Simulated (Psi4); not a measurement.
# CH5BeN (SMILES [CH3][Be][NH2]): CAM-B3LYP/def2-TZVP (sweep point 8)

Aim: the vertical electron affinity of CH5BeN at CAM-B3LYP/def2-TZVP (sweep point 8), from 2 runs. 

Program for the calculation: Psi4 1.11.

### Step 1. Starting point

The species is CH5BeN (8 atoms), meant as a singlet with charge 0. As SMILES, `[CH3][Be][NH2]`. The shape comes from GFN2-xTB, which is rough for such elements, and wasn't checked as a minimum.

Bond lengths: Be1–C2 1.728 Å, Be1–N6 1.510 Å, C2–H3 1.089 Å, C2–H4 1.089 Å, C2–H5 1.089 Å, N6–H7 1.007 Å, N6–H8 1.007 Å. Angles: C2–Be1–N6 179.0°, Be1–C2–H3 114.0°, Be1–C2–H4 114.1°, Be1–C2–H5 113.3°, Be1–N6–H7 127.2°, Be1–N6–H8 127.3°, H3–C2–H4 104.9°, H3–C2–H5 104.9°, H4–C2–H5 104.7°, H7–N6–H8 105.5°.

### Step 2. A single-point energy at CAM-B3LYP/def2-TZVP (sweep point 8)

The input, job.in:

```
memory 1600 mb

molecule molecule1 {
  0 1
  Be     0.010610    -0.009070    -0.310080
  C     -0.001530    -0.017480     1.418010
  H      0.076390     0.971210     1.866650
  H      0.807740    -0.592530     1.864870
  H     -0.910090    -0.444960     1.840100
  N      0.006290     0.020430    -1.820140
  H      0.806980     0.031590    -2.431050
  H     -0.796400     0.040810    -2.428360
  symmetry c1
}

set basis def2-TZVP
set puream true
set scf_type pk
set dft_radial_points 99
set dft_spherical_points 590

energy("cam-b3lyp")
```

Run with:

```console
$ psi4 -n 1 job.in job.out
```

job.out:

```text
[...]
  Running in c1 symmetry.
[...]
  Nuclear repulsion =   51.148315421945938
[...]
  Multiplicity = 1
[...]
  Nalpha       = 11
  Nbeta        = 11
[...]
    Number of basis functions: 111
[...]
   @RKS iter   1:  -110.12057628321327   -4.78544e-01   9.84122e-03 ADIIS/DIIS
[...]
   @RKS iter   8:  -110.63146119447016   -1.49909e-08   2.33325e-07 DIIS
[...]
    Orbital Energies [Eh]
    ---------------------
    Doubly Occupied:
       1A    -14.344900     2A    -10.194401     3A     -4.066330
       4A     -0.897988     5A     -0.739936     6A     -0.528314
       7A     -0.477575     8A     -0.437149     9A     -0.436804
      10A     -0.359068    11A     -0.318018
[...]
  @RKS Final Energy:  -110.63146119447016
   => Energetics <=
    Nuclear Repulsion Energy =             51.1483154219459379
    One-Electron Energy =                -249.6269655134965433
    Two-Electron Energy =                 100.1012986493121986
    DFT Exchange-Correlation Energy =     -12.2541097522317539
    Empirical Dispersion Energy =           0.0000000000000000
    VV10 Nonlocal Energy =                  0.0000000000000000
    Total Energy =                       -110.6314611944701625
[...]
 Multipole Moments:
 ------------------------------------------------------------------------------------
     Multipole            Electronic (a.u.)      Nuclear  (a.u.)        Total (a.u.)
 ------------------------------------------------------------------------------------
 L = 1.  Multiply by 2.5417464519 to convert [e a0] to [Debye]
 Dipole X            :          0.0425348           -0.0385299            0.0040049
 Dipole Y            :         -0.0134625            0.0142825            0.0008200
 Dipole Z            :         -2.4133376            1.9512852           -0.4620524
 Magnitude           :                                                    0.4620705
[...]
```

Run time: 16 s. Hardware: 1 thread of AMD EPYC 9R14 (Zen 4), shared host; peak memory 0.79 GiB.

### Step 3. The doublet anion

The input, calc.in:

```
memory 1.6 GB

molecule m {
  -1 2
  Be     0.010610    -0.009070    -0.310080
  C     -0.001530    -0.017480     1.418010
  H      0.076390     0.971210     1.866650
  H      0.807740    -0.592530     1.864870
  H     -0.910090    -0.444960     1.840100
  N      0.006290     0.020430    -1.820140
  H      0.806980     0.031590    -2.431050
  H     -0.796400     0.040810    -2.428360
  symmetry c1
}

set basis def2-TZVP
set reference uks
set puream true
set scf_type pk
set dft_radial_points 99
set dft_spherical_points 590
set maxiter 150

result, w = energy('cam-b3lyp', return_wfn=True)
```

Run with:

```console
$ psi4 -n 1 calc.in calc.out
```

calc.out:

```text
[...]
  Running in c1 symmetry.
[...]
  Nuclear repulsion =   51.148315421945938
[...]
  Multiplicity = 2
[...]
  Nalpha       = 12
  Nbeta        = 11
[...]
    Number of basis functions: 111
[...]
   @UKS iter   1:  -109.90953069504017   -2.67498e-01   1.04639e-02 ADIIS/DIIS
[...]
   @UKS iter  11:  -110.59320375941986   -7.69464e-08   3.42699e-07 DIIS
[...]
   @S^2 Observed:                7.502513476E-01
[...]
    Orbital Energies [Eh]
    ---------------------
    Alpha Occupied:
       1A    -14.180978     2A    -10.041475     3A     -3.905341
       4A     -0.736209     5A     -0.591676     6A     -0.365833
       7A     -0.314815     8A     -0.288514     9A     -0.288075
      10A     -0.206587    11A     -0.155050    12A      0.058355
    Alpha Virtual:
      13A      0.199172    14A      0.216677    15A      0.227420
      16A      0.266593    17A      0.282904    18A      0.293361
      19A      0.300068    20A      0.322803    21A      0.385139
      22A      0.417642    23A      0.440432    24A      0.449404
      25A      0.458249    26A      0.462548    27A      0.537357
[...]
  @UKS Final Energy:  -110.59320375941986
   => Energetics <=
    Nuclear Repulsion Energy =             51.1483154219459379
    One-Electron Energy =                -253.0434359354857179
    Two-Electron Energy =                 103.6061892587774338
    DFT Exchange-Correlation Energy =     -12.3042725046575150
    Empirical Dispersion Energy =           0.0000000000000000
    VV10 Nonlocal Energy =                  0.0000000000000000
    Total Energy =                       -110.5932037594198647
[...]
 Multipole Moments:
 ------------------------------------------------------------------------------------
     Multipole            Electronic (a.u.)      Nuclear  (a.u.)        Total (a.u.)
 ------------------------------------------------------------------------------------
 L = 1.  Multiply by 2.5417464519 to convert [e a0] to [Debye]
 Dipole X            :          0.0009550           -0.0385299           -0.0375749
 Dipole Y            :          0.0302740            0.0142825            0.0445565
 Dipole Z            :         -1.8569792            1.9512852            0.0943060
 Magnitude           :                                                    0.1108637
[...]
```

Wall time 30 s (1 thread of AMD EPYC 9R14 (Zen 4), shared host); peak memory 0.79 GiB.

### Step 4. Outcome

At CAM-B3LYP/def2-TZVP (sweep point 8):

```
                                         quantity          value
                     singlet CH5BeN: total energy  -110.63146 Eh
                    singlet CH5BeN: dipole moment         1.17 D
                      singlet CH5BeN: HOMO energy       -8.65 eV
                      singlet CH5BeN: LUMO energy        0.52 eV
                    singlet CH5BeN: HOMO–LUMO gap        9.17 eV
                      doublet anion: total energy  -110.59320 Eh
doublet anion: HOMO energy (highest over α and β)        1.59 eV
 doublet anion: LUMO energy (lowest over α and β)        3.84 eV
                              doublet anion: ⟨S²⟩          0.750
vertical electron affinity (to the doublet anion)      -1.041 eV
```

The anion lies 1.04 eV (100 kJ/mol) above the neutral: the electron isn't bound at this level, and such a value depends on the basis. Without diffuse functions anions come out too high. The HOMO (doublet anion) lies at positive energy, 1.59 eV; only total energies tell whether the electron is bound.
